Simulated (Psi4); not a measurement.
# PBE/def2-SVP (core potential) run of WCl4O (SMILES O=[W](Cl)(Cl)(Cl)Cl)

What is the energy change on altering one bond length of WCl4O at PBE/def2-SVP (core potential)? 

The calculation is run with Psi4 1.11.

**1. The structure to begin with**

The species is WCl4O (6 atoms), meant as a singlet with charge 0. SMILES: `O=[W](Cl)(Cl)(Cl)Cl`. The shape is that of a PBE0-D4/def2-TZVP optimisation.

Bond lengths: O1–W2 1.668 Å, W2–Cl3 2.287 Å, W2–Cl4 2.287 Å, W2–Cl5 2.287 Å, W2–Cl6 2.287 Å. Angles: O1–W2–Cl3 104.0°, O1–W2–Cl4 103.9°, O1–W2–Cl5 103.9°, O1–W2–Cl6 103.9°, Cl3–W2–Cl4 152.1°, Cl3–W2–Cl5 86.7°, Cl3–W2–Cl6 86.7°, Cl4–W2–Cl5 86.7°, Cl4–W2–Cl6 86.7°, Cl5–W2–Cl6 152.1°.

**2. The energy at PBE/def2-SVP (core potential)**

Contents of calc.py:

```python
import psi4

psi4.set_memory(2200000000)
psi4.set_num_threads(1)
psi4.set_output_file('psi4.out', False)

geom = psi4.geometry("""
0 1
O
W 1 1.667528
Cl 2 2.287223 1 103.95069
Cl 2 2.287233 1 103.94986 3 -179.9998
Cl 2 2.287237 1 103.94195 4 -89.99998
Cl 2 2.287241 1 103.94264 5 179.99978
units angstrom
symmetry c1
no_reorient
no_com
""")

options = {'basis': 'def2-SVP', 'puream': True, 'e_convergence': 1e-09, 'd_convergence': 1e-08, 'scf_type': 'pk', 'dft_radial_points': 99, 'dft_spherical_points': 590}
psi4.set_options(options)

energy_value = psi4.energy("pbe", molecule=geom)
print(f'total energy {energy_value:.8f} hartree = {energy_value * 27.211386:.5f} eV')
for k, v in sorted(psi4.core.scalar_variables().items()):
    print(f'{k:45s} {v:18.10f}')
```

Command:

```sh
$ python calc.py
```

psi4.out:

```text
[...]
    !!!  WARNING: ECP capability is in beta. Please check occupations closely.  !!!
[...]
  Running in c1 symmetry.
[...]
  Nuclear repulsion =  611.276170207687755
[...]
  Multiplicity = 1
[...]
  Nalpha       = 45
  Nbeta        = 45
[...]
    Number of basis functions: 118
[...]
   @RKS iter   1: -1981.15563985350718    1.24206e-01   1.11556e-02 DIIS/ADIIS
[...]
   @RKS iter  16: -1981.95357863560389   -6.82121e-12   4.08412e-09 DIIS
[...]
    Orbital Energies [Eh]
    ---------------------
    Doubly Occupied:
       1A   -100.668153     2A   -100.668137     3A   -100.668122
       4A   -100.668117     5A    -18.844706     6A     -9.204474
       7A     -9.204460     8A     -9.204459     9A     -9.204454
      10A     -7.031124    11A     -7.031097    12A     -7.031092
      13A     -7.031085    14A     -7.026462    15A     -7.026447
      16A     -7.026443    17A     -7.026437    18A     -7.026184
      19A     -7.026180    20A     -7.026178    21A     -7.026174
      22A     -2.983110    23A     -1.685086    24A     -1.668066
      25A     -1.668065    26A     -0.890849    27A     -0.786498
      28A     -0.764152    29A     -0.760126    30A     -0.760119
      31A     -0.427240    32A     -0.424247    33A     -0.424246
      34A     -0.414789    35A     -0.409087    36A     -0.397778
[...]
  @RKS Final Energy: -1981.95357863560389
   => Energetics <=
    Nuclear Repulsion Energy =            611.2761702076877555
    One-Electron Energy =               -3975.6869626157113089
    Two-Electron Energy =                1510.8319125083662584
    DFT Exchange-Correlation Energy =    -128.3746987359465095
    Empirical Dispersion Energy =           0.0000000000000000
    VV10 Nonlocal Energy =                  0.0000000000000000
    Total Energy =                      -1981.9535786356038898
[...]
 Multipole Moments:
 ------------------------------------------------------------------------------------
     Multipole            Electronic (a.u.)      Nuclear  (a.u.)        Total (a.u.)
 ------------------------------------------------------------------------------------
 L = 1.  Multiply by 2.5417464519 to convert [e a0] to [Debye]
 Dipole X            :          0.0000871           -0.0000730            0.0000140
 Dipole Y            :         -0.0004080            0.0003834           -0.0000246
 Dipole Z            :        -20.1447100           20.3854505            0.2407406
 Magnitude           :                                                    0.2407406
[...]
```

Standard output:

```text
total energy -1981.95357864 hartree = -53931.70386 eV
CURRENT ENERGY                                  -1981.9535786356
CURRENT REFERENCE ENERGY                        -1981.9535786356
DD SOLVATION ENERGY                                 0.0000000000
DFT FUNCTIONAL TOTAL ENERGY                     -1981.9535786356
DFT TOTAL ENERGY                                -1981.9535786356
DFT VV10 ENERGY                                     0.0000000000
DFT XC ENERGY                                    -128.3746987359
GRID ELECTRONS ALPHA                               45.0000006223
GRID ELECTRONS BETA                                45.0000006223
GRID ELECTRONS TOTAL                               90.0000012447
NUCLEAR REPULSION ENERGY                          611.2761702077
ONE-ELECTRON ENERGY                             -3975.6869626157
PCM POLARIZATION ENERGY                             0.0000000000
PE ENERGY                                           0.0000000000
SCF ITERATION ENERGY                            -1981.9535786356
SCF ITERATIONS                                     16.0000000000
SCF TOTAL ENERGY                                -1981.9535786356
TWO-ELECTRON ENERGY                              1510.8319125084
XC GRID RADIAL POINTS                              99.0000000000
XC GRID SPHERICAL POINTS                          590.0000000000
XC GRID TOTAL POINTS                           332843.0000000000
```

Wall time 33 s (1 thread of Intel Xeon Platinum 8259CL at 2.50GHz (Skylake/Cascade Lake), shared host); peak memory 0.68 GiB.

**3. The distorted shape at the same level**

Contents of input.dat:

```
memory 2200 mb

molecule geom {
  0 1
  O     -0.011481    -1.995905     0.213065
  W     -0.000510    -0.089070     0.009510
  Cl     1.915280     0.567920     1.072290
  Cl    -1.910010     0.350500    -1.170330
  Cl     1.129180     0.249450    -1.950250
  Cl    -1.123900     0.668360     1.852270
  units angstrom
  symmetry c1
  no_reorient
  no_com
}

set {
  puream true
  e_convergence 1e-09
  d_convergence 1e-08
  scf_type pk
  dft_radial_points 99
  dft_spherical_points 590
}

energy_value, wavefunction = energy("pbe/def2-SVP", return_wfn=True)
```

Command:

```sh
$ psi4 input.dat output.dat -n 1
```

output.dat:

```text
[...]
    !!!  WARNING: ECP capability is in beta. Please check occupations closely.  !!!
[...]
  Running in c1 symmetry.
[...]
  Nuclear repulsion =  601.623361978275398
[...]
  Multiplicity = 1
[...]
  Nalpha       = 45
  Nbeta        = 45
[...]
    Number of basis functions: 118
[...]
   @RKS iter   1: -1980.93573970814896    3.80869e-01   1.16857e-02 DIIS/ADIIS
[...]
   @RKS iter  17: -1981.92050348719567    1.59162e-12   2.23521e-09 DIIS
[...]
    Orbital Energies [Eh]
    ---------------------
    Doubly Occupied:
       1A   -100.676816     2A   -100.676800     3A   -100.676786
       4A   -100.676780     5A    -18.826018     6A     -9.212867
       7A     -9.212853     8A     -9.212852     9A     -9.212847
      10A     -7.039473    11A     -7.039447    12A     -7.039441
      13A     -7.039433    14A     -7.034893    15A     -7.034890
      16A     -7.034886    17A     -7.034883    18A     -7.034675
      19A     -7.034661    20A     -7.034655    21A     -7.034650
      22A     -2.987729    23A     -1.673854    24A     -1.673853
      25A     -1.667053    26A     -0.841826    27A     -0.792956
      28A     -0.770907    29A     -0.766883    30A     -0.766875
      31A     -0.426132    32A     -0.420578    33A     -0.403063
      34A     -0.391259    35A     -0.391252    36A     -0.378013
[...]
  @RKS Final Energy: -1981.92050348719567
   => Energetics <=
    Nuclear Repulsion Energy =            601.6233619782753976
    One-Electron Energy =               -3956.3515398892895973
    Two-Electron Energy =                1501.0409489845480948
    DFT Exchange-Correlation Energy =    -128.2332745607293418
    Empirical Dispersion Energy =           0.0000000000000000
    VV10 Nonlocal Energy =                  0.0000000000000000
    Total Energy =                      -1981.9205034871956741
[...]
 Multipole Moments:
 ------------------------------------------------------------------------------------
     Multipole            Electronic (a.u.)      Nuclear  (a.u.)        Total (a.u.)
 ------------------------------------------------------------------------------------
 L = 1.  Multiply by 2.5417464519 to convert [e a0] to [Debye]
 Dipole X            :         -0.1480321            0.1518622            0.0038301
 Dipole Y            :        -25.7983076           26.4593594            0.6610518
 Dipole Z            :          2.7539695           -2.8245358           -0.0705663
 Magnitude           :                                                    0.6648186
[...]
```

Run time: 34 s. Hardware: 1 thread of Intel Xeon Platinum 8259CL at 2.50GHz (Skylake/Cascade Lake), shared host; peak memory 0.69 GiB.

**4. Summary of results**

At PBE/def2-SVP (core potential):

| quantity | value |
| --- | --- |
| first shape: total energy | -1981.95358 Eh |
| first shape: dipole moment | 0.61 D |
| first shape: HOMO energy | -7.58 eV |
| first shape: LUMO energy | -5.49 eV |
| first shape: HOMO–LUMO gap | 2.09 eV |
| distorted shape: total energy | -1981.92050 Eh |
| distorted shape: dipole moment | 1.69 D |
| distorted shape: HOMO energy | -7.75 eV |
| distorted shape: LUMO energy | -5.62 eV |
| distorted shape: HOMO–LUMO gap | 2.14 eV |
| energy change with the O1–W2 bond stretched from 1.668 to 1.918 Å | 0.900 eV |

**Reading.** With the O1–W2 bond stretched from 1.668 to 1.918 Å the energy rises by 0.90 eV (20.8 kcal/mol). The first shape isn't relaxed at this level, so the change isn't measured from a minimum.
